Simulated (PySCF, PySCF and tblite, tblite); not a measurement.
# C₅H₈O₂: conformers and averaged spectra, part 2 of 3

PySCF and tblite. Atoms count from 0. Earlier steps stand in the parts before.

### 8 Shieldings, conformer 3: KT2/pcSseg-1 in chloroform

Job settings and geometry (Å):

```
{"job": {"xc": "KT2", "basis": "pcSseg-1", "solvent": "chloroform", "kind": "nmr", "pop": false}, "charge": 0, "multiplicity": 1}
C      2.739885    -0.131437     0.368560
C      1.877195    -1.015488    -0.109658
C      0.429795    -0.754735    -0.277163
O     -0.353886    -1.583622    -0.672298
O      0.089030     0.499651     0.046042
C     -1.291220     0.842511    -0.066865
C     -2.072983     0.423768     1.170301
H      2.422941     0.854433     0.664199
H      3.785804    -0.363992     0.479466
H      2.175296    -2.010346    -0.408366
H     -1.706162     0.357837    -0.956967
H     -1.304714     1.927292    -0.192598
H     -3.103217     0.755536     1.079204
H     -2.058815    -0.658828     1.268580
H     -1.633364     0.865410     2.061505
```

Output:

```text
coarse grid: 12568 points
cycle   1  E = -351.0690502494  dE =  9.083e-01  |g| = 1.032e+00  |ddm| = 3.430e+00
cycle   2  E = -350.3957793789  dE =  6.733e-01  |g| = 2.046e+00  |ddm| = 2.593e+00
cycle   3  E = -351.2233638883  dE = -8.276e-01  |g| = 4.838e-01  |ddm| = 2.146e+00
cycle   4  E = -351.2700202924  dE = -4.666e-02  |g| = 1.462e-01  |ddm| = 4.381e-01
cycle   5  E = -351.2729709672  dE = -2.951e-03  |g| = 6.408e-02  |ddm| = 1.216e-01
cycle   6  E = -351.2738865226  dE = -9.156e-04  |g| = 1.077e-02  |ddm| = 5.192e-02
cycle   7  E = -351.2739078936  dE = -2.137e-05  |g| = 5.081e-03  |ddm| = 1.115e-02
cycle   8  E = -351.2739135989  dE = -5.705e-06  |g| = 1.927e-03  |ddm| = 4.599e-03
final grid: 121432 points
cycle   9  E = -351.3533670239  dE = -2.403e-04  |g| = 1.474e-02  |ddm| = 5.160e-02
cycle  10  E = -351.3533071859  dE =  5.984e-05  |g| = 2.081e-02  |ddm| = 3.172e-02
cycle  11  E = -351.3534087086  dE = -1.015e-04  |g| = 6.647e-03  |ddm| = 2.155e-02
cycle  12  E = -351.3534189691  dE = -1.026e-05  |g| = 8.714e-04  |ddm| = 4.813e-03
cycle  13  E = -351.3534190421  dE = -7.301e-08  |g| = 6.476e-04  |ddm| = 1.073e-03
cycle  14  E = -351.3534191346  dE = -9.249e-08  |g| = 1.072e-04  |ddm| = 5.197e-04
cycle  15  E = -351.3534191370  dE = -2.423e-09  |g| = 4.472e-05  |ddm| = 1.138e-04
cycle  16  E = -351.3534191374  dE = -4.127e-10  |g| = 1.235e-05  |ddm| = 3.544e-05
converged SCF energy = -351.3534191374

GIAO shielding tensors (ppm)
atom      isotropic    diamagn.    paramagn.     s11        s22        s33       span
  0 C       55.758     255.630    -199.872    -55.538     52.045    170.768    226.306
  1 C       56.956     255.947    -198.991    -36.944     73.784    134.028    170.972
  2 C       24.139     254.257    -230.118    -59.966     57.701     74.684    134.650
  3 O      -60.724     406.783    -467.507   -296.594   -184.468    298.889    595.483
  4 O      127.227     405.308    -278.082    -37.394    177.627    241.447    278.842
  5 C      122.051     247.002    -124.951     80.717    121.538    163.897     83.181
  6 C      168.875     249.944     -81.068    148.699    172.211    185.717     37.018
  7 H       24.980      33.050      -8.070     22.372     23.738     28.829      6.458
  8 H       25.386      26.803      -1.418     23.294     24.961     27.902      4.608
  9 H       25.496      29.767      -4.271     23.537     24.855     28.095      4.558
 10 H       26.470      31.625      -5.154     22.753     26.520     30.138      7.385
 11 H       27.508      30.437      -2.929     22.313     27.628     32.582     10.269
 12 H       30.550      27.800       2.750     26.741     27.449     37.460     10.719
 13 H       30.007      31.461      -1.453     25.490     30.171     34.361      8.870
 14 H       30.378      30.423      -0.046     26.726     28.587     35.820      9.094
```

It took 13 s on 1 thread of Arm Neoverse V2, shared host.

This run: HOMO -6.67 eV, LUMO -2.27 eV; dipole 2.60 D.

### 9 Single-point energy, conformer 3: B3LYP/def2-SVP in chloroform

Changed since step 8:

```diff
@@ -1,2 +1,2 @@
-{"job": {"xc": "KT2", "basis": "pcSseg-1", "solvent": "chloroform", "kind": "nmr", "pop": false}, "charge": 0, "multiplicity": 1}
+{"job": {"xc": "B3LYP", "basis": "def2-SVP", "solvent": "chloroform", "kind": "sp"}, "charge": 0, "multiplicity": 1}
 C      2.739885    -0.131437     0.368560
```

Output:

```text
coarse grid: 12568 points
cycle   1  E = -345.2923341297  dE =  9.330e-01  |g| = 9.272e-01  |ddm| = 4.052e+00
cycle   2  E = -344.9454673618  dE =  3.469e-01  |g| = 1.630e+00  |ddm| = 2.341e+00
cycle   3  E = -345.4436647784  dE = -4.982e-01  |g| = 2.792e-01  |ddm| = 1.702e+00
cycle   4  E = -345.4586631291  dE = -1.500e-02  |g| = 8.442e-02  |ddm| = 2.949e-01
cycle   5  E = -345.4597751815  dE = -1.112e-03  |g| = 2.844e-02  |ddm| = 7.471e-02
cycle   6  E = -345.4599589760  dE = -1.838e-04  |g| = 4.981e-03  |ddm| = 2.683e-02
cycle   7  E = -345.4599638980  dE = -4.922e-06  |g| = 1.887e-03  |ddm| = 5.415e-03
final grid: 121432 points
cycle   8  E = -345.5359756099  dE = -3.714e-05  |g| = 6.048e-03  |ddm| = 2.726e-02
cycle   9  E = -345.5359660839  dE =  9.526e-06  |g| = 9.021e-03  |ddm| = 1.279e-02
cycle  10  E = -345.5359841380  dE = -1.805e-05  |g| = 1.448e-03  |ddm| = 7.932e-03
cycle  11  E = -345.5359845515  dE = -4.135e-07  |g| = 2.667e-04  |ddm| = 1.247e-03
cycle  12  E = -345.5359845608  dE = -9.235e-09  |g| = 1.484e-04  |ddm| = 3.219e-04
cycle  13  E = -345.5359845651  dE = -4.321e-09  |g| = 2.918e-05  |ddm| = 1.348e-04
cycle  14  E = -345.5359845653  dE = -1.984e-10  |g| = 7.308e-06  |ddm| = 3.657e-05
converged SCF energy = -345.5359845653
```

Wall time 6.6 s (1 thread of Arm Neoverse V2, shared host).

Key values: HOMO -7.69 eV, LUMO -1.37 eV; dipole 2.50 D.

### 10 Shieldings, conformer 4: KT2/pcSseg-1 in chloroform

Job settings and geometry (Å):

```
{"job": {"xc": "KT2", "basis": "pcSseg-1", "solvent": "chloroform", "kind": "nmr", "pop": false}, "charge": 0, "multiplicity": 1}
C     -2.447844    -0.962943    -0.505853
C     -2.283359     0.193403     0.118891
C     -0.963444     0.786331     0.429136
O     -0.820385     1.842661     0.996683
O      0.059704     0.030106     0.015949
C      1.366231     0.539653     0.281778
C      2.384428    -0.446005    -0.259452
H     -1.602745    -1.547289    -0.828349
H     -3.427240    -1.360529    -0.713231
H     -3.117251     0.795124     0.450620
H      1.478615     0.677725     1.363328
H      1.467101     1.521220    -0.195498
H      2.263337    -1.412631     0.222029
H      2.251022    -0.572399    -1.330473
H      3.387417    -0.076436    -0.067470
```

Output:

```text
coarse grid: 12568 points
cycle   1  E = -351.0687440867  dE =  9.101e-01  |g| = 1.034e+00  |ddm| = 3.430e+00
cycle   2  E = -350.3968321220  dE =  6.719e-01  |g| = 2.047e+00  |ddm| = 2.599e+00
cycle   3  E = -351.2268202625  dE = -8.300e-01  |g| = 4.689e-01  |ddm| = 2.133e+00
cycle   4  E = -351.2703245915  dE = -4.350e-02  |g| = 1.475e-01  |ddm| = 4.291e-01
cycle   5  E = -351.2733754419  dE = -3.051e-03  |g| = 6.301e-02  |ddm| = 1.216e-01
cycle   6  E = -351.2742651171  dE = -8.897e-04  |g| = 1.042e-02  |ddm| = 5.097e-02
cycle   7  E = -351.2742844127  dE = -1.930e-05  |g| = 5.199e-03  |ddm| = 1.066e-02
cycle   8  E = -351.2742904264  dE = -6.014e-06  |g| = 1.885e-03  |ddm| = 4.610e-03
final grid: 121432 points
cycle   9  E = -351.3530850891  dE = -2.398e-04  |g| = 1.459e-02  |ddm| = 5.347e-02
cycle  10  E = -351.3530332297  dE =  5.186e-05  |g| = 1.997e-02  |ddm| = 3.191e-02
cycle  11  E = -351.3531257256  dE = -9.250e-05  |g| = 6.464e-03  |ddm| = 2.131e-02
cycle  12  E = -351.3531355477  dE = -9.822e-06  |g| = 7.968e-04  |ddm| = 4.665e-03
cycle  13  E = -351.3531355972  dE = -4.952e-08  |g| = 6.372e-04  |ddm| = 1.015e-03
cycle  14  E = -351.3531356852  dE = -8.803e-08  |g| = 9.888e-05  |ddm| = 5.034e-04
cycle  15  E = -351.3531356872  dE = -1.945e-09  |g| = 4.513e-05  |ddm| = 1.064e-04
cycle  16  E = -351.3531356876  dE = -4.088e-10  |g| = 1.113e-05  |ddm| = 3.303e-05
converged SCF energy = -351.3531356876

GIAO shielding tensors (ppm)
atom      isotropic    diamagn.    paramagn.     s11        s22        s33       span
  0 C       55.982     256.751    -200.769    -55.456     52.542    170.860    226.316
  1 C       57.435     255.825    -198.390    -36.747     74.386    134.666    171.413
  2 C       23.818     252.839    -229.021    -58.987     56.941     73.500    132.486
  3 O      -69.836     406.397    -476.233   -306.560   -190.918    287.969    594.530
  4 O      125.513     405.675    -280.162    -47.297    197.587    226.250    273.547
  5 C      121.185     246.908    -125.723     99.611    104.998    158.945     59.334
  6 C      170.196     248.953     -78.758    156.639    168.715    185.232     28.593
  7 H       24.996      33.760      -8.764     22.709     23.689     28.590      5.881
  8 H       25.394      26.911      -1.518     23.367     24.983     27.831      4.464
  9 H       25.532      29.053      -3.521     23.622     24.898     28.076      4.454
 10 H       27.284      31.409      -4.125     22.674     27.679     31.499      8.826
 11 H       27.278      31.414      -4.136     22.667     27.692     31.475      8.808
 12 H       30.119      30.634      -0.514     26.464     28.235     35.660      9.196
 13 H       30.122      30.636      -0.514     26.466     28.238     35.661      9.195
 14 H       30.243      27.306       2.937     26.145     27.655     36.930     10.785
```

Wall time 13 s (1 thread of Arm Neoverse V2, shared host).

This run: HOMO -6.65 eV, LUMO -2.26 eV; dipole 2.78 D.

### 11 Single-point energy, conformer 4: B3LYP/def2-SVP in chloroform

Changed since step 10:

```diff
@@ -1,2 +1,2 @@
-{"job": {"xc": "KT2", "basis": "pcSseg-1", "solvent": "chloroform", "kind": "nmr", "pop": false}, "charge": 0, "multiplicity": 1}
+{"job": {"xc": "B3LYP", "basis": "def2-SVP", "solvent": "chloroform", "kind": "sp"}, "charge": 0, "multiplicity": 1}
 C     -2.447844    -0.962943    -0.505853
```

Output:

```text
coarse grid: 12568 points
cycle   1  E = -345.2924090981  dE =  9.352e-01  |g| = 9.305e-01  |ddm| = 4.044e+00
cycle   2  E = -344.9432671971  dE =  3.491e-01  |g| = 1.635e+00  |ddm| = 2.382e+00
cycle   3  E = -345.4455692857  dE = -5.023e-01  |g| = 2.730e-01  |ddm| = 1.729e+00
cycle   4  E = -345.4598445709  dE = -1.428e-02  |g| = 8.525e-02  |ddm| = 2.918e-01
cycle   5  E = -345.4609906907  dE = -1.146e-03  |g| = 2.797e-02  |ddm| = 7.578e-02
cycle   6  E = -345.4611692250  dE = -1.785e-04  |g| = 4.866e-03  |ddm| = 2.641e-02
cycle   7  E = -345.4611738558  dE = -4.631e-06  |g| = 1.919e-03  |ddm| = 5.181e-03
final grid: 121432 points
cycle   8  E = -345.5365452703  dE = -3.456e-05  |g| = 6.498e-03  |ddm| = 2.674e-02
cycle   9  E = -345.5365342674  dE =  1.100e-05  |g| = 9.707e-03  |ddm| = 1.359e-02
cycle  10  E = -345.5365549731  dE = -2.071e-05  |g| = 1.572e-03  |ddm| = 8.540e-03
cycle  11  E = -345.5365554611  dE = -4.880e-07  |g| = 2.694e-04  |ddm| = 1.348e-03
cycle  12  E = -345.5365554708  dE = -9.713e-09  |g| = 1.428e-04  |ddm| = 3.139e-04
cycle  13  E = -345.5365554748  dE = -4.004e-09  |g| = 3.014e-05  |ddm| = 1.358e-04
cycle  14  E = -345.5365554750  dE = -2.099e-10  |g| = 7.301e-06  |ddm| = 3.818e-05
converged SCF energy = -345.5365554750
```

Run time: 6.5 s. Hardware: 1 thread of Arm Neoverse V2, shared host.

Key values: HOMO -7.67 eV, LUMO -1.36 eV; dipole 2.67 D.

### 12 Couplings, conformer 1: B3LYP/6-31G*+pcJ-1

Job settings and geometry (Å):

```
{"job": {"xc": "B3LYP", "basis": {"default": "6-31G*", "H": "pcJ-1"}, "nuclei": ["H", "F", "P", "Si", "B"], "kind": "j"}, "charge": 0, "multiplicity": 1}
C     -3.015608    -0.728207     0.358527
C     -1.974936    -0.137647    -0.209650
C     -0.710753     0.064994     0.532448
O     -0.508822    -0.273605     1.672194
O      0.189093     0.695646    -0.235428
C      1.467504     0.955938     0.342056
C      2.390027    -0.248216     0.215884
H     -2.951248    -1.070911     1.378759
H     -3.945427    -0.885133    -0.160636
H     -1.980981     0.226403    -1.225757
H      1.331842     1.218797     1.396525
H      1.859881     1.813358    -0.208847
H      2.491211    -0.537459    -0.827412
H      3.370044    -0.000167     0.613057
H      1.983761    -1.085801     0.777576
```

Output:

```text
coarse grid: 12568 points
cycle   1  E = -345.6727266622  dE =  9.942e-01  |g| = 9.475e-01  |ddm| = 3.440e+00
cycle   2  E = -345.2460590104  dE =  4.267e-01  |g| = 1.753e+00  |ddm| = 2.164e+00
cycle   3  E = -345.8252536490  dE = -5.792e-01  |g| = 3.547e-01  |ddm| = 1.652e+00
cycle   4  E = -345.8498666082  dE = -2.461e-02  |g| = 9.802e-02  |ddm| = 3.323e-01
cycle   5  E = -345.8513809525  dE = -1.514e-03  |g| = 3.476e-02  |ddm| = 8.351e-02
cycle   6  E = -345.8516611760  dE = -2.802e-04  |g| = 5.527e-03  |ddm| = 3.013e-02
cycle   7  E = -345.8516675300  dE = -6.354e-06  |g| = 2.005e-03  |ddm| = 6.142e-03
final grid: 121432 points
cycle   8  E = -345.7938735986  dE = -3.028e-05  |g| = 7.594e-03  |ddm| = 2.217e-02
cycle   9  E = -345.7938581659  dE =  1.543e-05  |g| = 1.103e-02  |ddm| = 1.474e-02
cycle  10  E = -345.7938875691  dE = -2.940e-05  |g| = 1.783e-03  |ddm| = 9.663e-03
cycle  11  E = -345.7938882787  dE = -7.096e-07  |g| = 3.046e-04  |ddm| = 1.585e-03
cycle  12  E = -345.7938882894  dE = -1.079e-08  |g| = 1.930e-04  |ddm| = 3.502e-04
cycle  13  E = -345.7938882964  dE = -6.922e-09  |g| = 5.335e-05  |ddm| = 1.736e-04
cycle  14  E = -345.7938882970  dE = -6.356e-10  |g| = 1.310e-05  |ddm| = 4.754e-05
converged SCF energy = -345.7938882970

Indirect spin-spin couplings (Hz)
  i      j    bonds     total        FC       PSO       DSO        SD
  7 H    8 H    2      0.251     1.060     2.780    -3.589         -
  7 H    9 H    3     17.221    18.830     1.637    -3.246         -
  7 H   10 H    6     -0.282    -0.084     0.372    -0.570         -
  7 H   11 H    6     -0.325     0.028     0.709    -1.063         -
  7 H   12 H    7     -0.204     0.007     0.407    -0.618         -
  7 H   13 H    7     -0.248    -0.019     0.481    -0.709         -
  8 H    9 H    3     11.331    11.852     0.279    -0.800         -
  8 H   10 H    6     -0.470    -0.123     0.663    -1.010         -
  8 H   11 H    6     -0.234     0.083     0.635    -0.952         -
  8 H   12 H    7     -0.194     0.012     0.393    -0.600         -
  8 H   13 H    7     -0.252     0.019     0.566    -0.838         -
  8 H   14 H    7     -0.208     0.017     0.392    -0.617         -
  9 H   10 H    5     -0.355     0.048     0.910    -1.313         -
  9 H   11 H    5     -0.196    -0.011     0.509    -0.694         -
  9 H   13 H    6     -0.304    -0.004     0.716    -1.015         -
  9 H   14 H    6     -0.227    -0.020     0.447    -0.654         -
 10 H   11 H    2    -10.883   -10.454     1.709    -2.139         -
 10 H   12 H    3     13.623    14.539     1.866    -2.782         -
 10 H   13 H    3      2.122     2.178     0.329    -0.386         -
 10 H   14 H    3      5.246     5.254     0.126    -0.134         -
 11 H   12 H    3      4.624     4.741     0.390    -0.506         -
 11 H   13 H    3      2.299     2.399     0.402    -0.502         -
 11 H   14 H    3     13.991    14.937     1.886    -2.831         -
 12 H   13 H    2    -14.300   -13.763     2.206    -2.742         -
 12 H   14 H    2    -12.659   -12.192     2.043    -2.510         -
 13 H   14 H    2    -14.828   -14.325     2.118    -2.622         -
```

It took 19 s on 1 thread of Arm Neoverse V2, shared host.

This run: HOMO -7.43 eV, LUMO -1.17 eV; dipole 1.50 D.

### 13 Couplings, conformer 2: B3LYP/6-31G*+pcJ-1

Job settings and geometry (Å):

```
{"job": {"xc": "B3LYP", "basis": {"default": "6-31G*", "H": "pcJ-1"}, "nuclei": ["H", "F", "P", "Si", "B"], "kind": "j"}, "charge": 0, "multiplicity": 1}
C      3.251457     0.063792     0.156264
C      2.033980     0.369634    -0.266561
C      0.835742    -0.260862     0.329458
O      0.841742    -1.077864     1.217176
O     -0.281454     0.195977    -0.249804
C     -1.512744    -0.336775     0.238046
C     -2.652161     0.299978    -0.534854
H      3.383167    -0.655771     0.948129
H      4.137062     0.509785    -0.262525
H      1.841534     1.081760    -1.054425
H     -1.588545    -0.124141     1.310730
H     -1.501363    -1.425363     0.109860
H     -2.640511     1.377982    -0.398564
H     -2.552426     0.083145    -1.594982
H     -3.599895    -0.093287    -0.178837
```

Output:

```text
coarse grid: 12568 points
cycle   1  E = -345.6728819123  dE =  9.966e-01  |g| = 9.503e-01  |ddm| = 3.442e+00
cycle   2  E = -345.2442422916  dE =  4.286e-01  |g| = 1.756e+00  |ddm| = 2.154e+00
cycle   3  E = -345.8274575295  dE = -5.832e-01  |g| = 3.483e-01  |ddm| = 1.633e+00
cycle   4  E = -345.8511185855  dE = -2.366e-02  |g| = 9.874e-02  |ddm| = 3.291e-01
cycle   5  E = -345.8526679591  dE = -1.549e-03  |g| = 3.431e-02  |ddm| = 8.346e-02
cycle   6  E = -345.8529422742  dE = -2.743e-04  |g| = 5.377e-03  |ddm| = 2.976e-02
cycle   7  E = -345.8529481243  dE = -5.850e-06  |g| = 2.076e-03  |ddm| = 5.935e-03
final grid: 121432 points
cycle   8  E = -345.7941584333  dE = -2.864e-05  |g| = 7.823e-03  |ddm| = 2.089e-02
cycle   9  E = -345.7941395904  dE =  1.884e-05  |g| = 1.198e-02  |ddm| = 1.566e-02
cycle  10  E = -345.7941727705  dE = -3.318e-05  |g| = 2.266e-03  |ddm| = 1.060e-02
cycle  11  E = -345.7941737968  dE = -1.026e-06  |g| = 3.934e-04  |ddm| = 1.827e-03
cycle  12  E = -345.7941738210  dE = -2.423e-08  |g| = 1.825e-04  |ddm| = 4.431e-04
cycle  13  E = -345.7941738282  dE = -7.186e-09  |g| = 5.194e-05  |ddm| = 1.724e-04
cycle  14  E = -345.7941738288  dE = -6.335e-10  |g| = 1.241e-05  |ddm| = 4.625e-05
converged SCF energy = -345.7941738288

Indirect spin-spin couplings (Hz)
  i      j    bonds     total        FC       PSO       DSO        SD
  7 H    8 H    2      0.265     1.076     2.786    -3.596         -
  7 H    9 H    3     17.208    18.819     1.640    -3.251         -
  7 H   10 H    6     -0.423    -0.212     0.395    -0.606         -
  7 H   11 H    6     -0.424    -0.213     0.396    -0.607         -
  7 H   12 H    7     -0.227    -0.001     0.445    -0.671         -
  7 H   13 H    7     -0.227    -0.001     0.445    -0.672         -
  7 H   14 H    7     -0.213     0.014     0.482    -0.709         -
  8 H    9 H    3     11.361    11.883     0.278    -0.800         -
  8 H   10 H    6     -0.588    -0.257     0.633    -0.964         -
  8 H   11 H    6     -0.588    -0.258     0.633    -0.963         -
  8 H   12 H    7     -0.183     0.003     0.361    -0.547         -
  8 H   13 H    7     -0.183     0.003     0.361    -0.547         -
  8 H   14 H    7     -0.160     0.082     0.508    -0.749         -
  9 H   10 H    5     -0.240     0.115     0.814    -1.169         -
  9 H   11 H    5     -0.239     0.116     0.813    -1.168         -
  9 H   14 H    6     -0.287    -0.042     0.610    -0.855         -
 10 H   11 H    2    -12.758   -12.496     1.541    -1.802         -
 10 H   12 H    3      4.956     5.053     0.327    -0.424         -
 10 H   13 H    3     14.763    15.707     1.897    -2.841         -
 10 H   14 H    3      2.285     2.372     0.367    -0.455         -
 11 H   12 H    3     14.763    15.707     1.897    -2.842         -
 11 H   13 H    3      4.935     5.032     0.329    -0.427         -
 11 H   14 H    3      2.302     2.388     0.365    -0.452         -
 12 H   13 H    2    -13.109   -12.608     2.142    -2.643         -
 12 H   14 H    2    -14.363   -13.800     2.236    -2.798         -
 13 H   14 H    2    -14.359   -13.796     2.236    -2.798         -
```

It took 19 s on 1 thread of Arm Neoverse V2, shared host.

In short: HOMO -7.38 eV, LUMO -1.14 eV; dipole 1.66 D.

(Continued in part 3 of 3.)
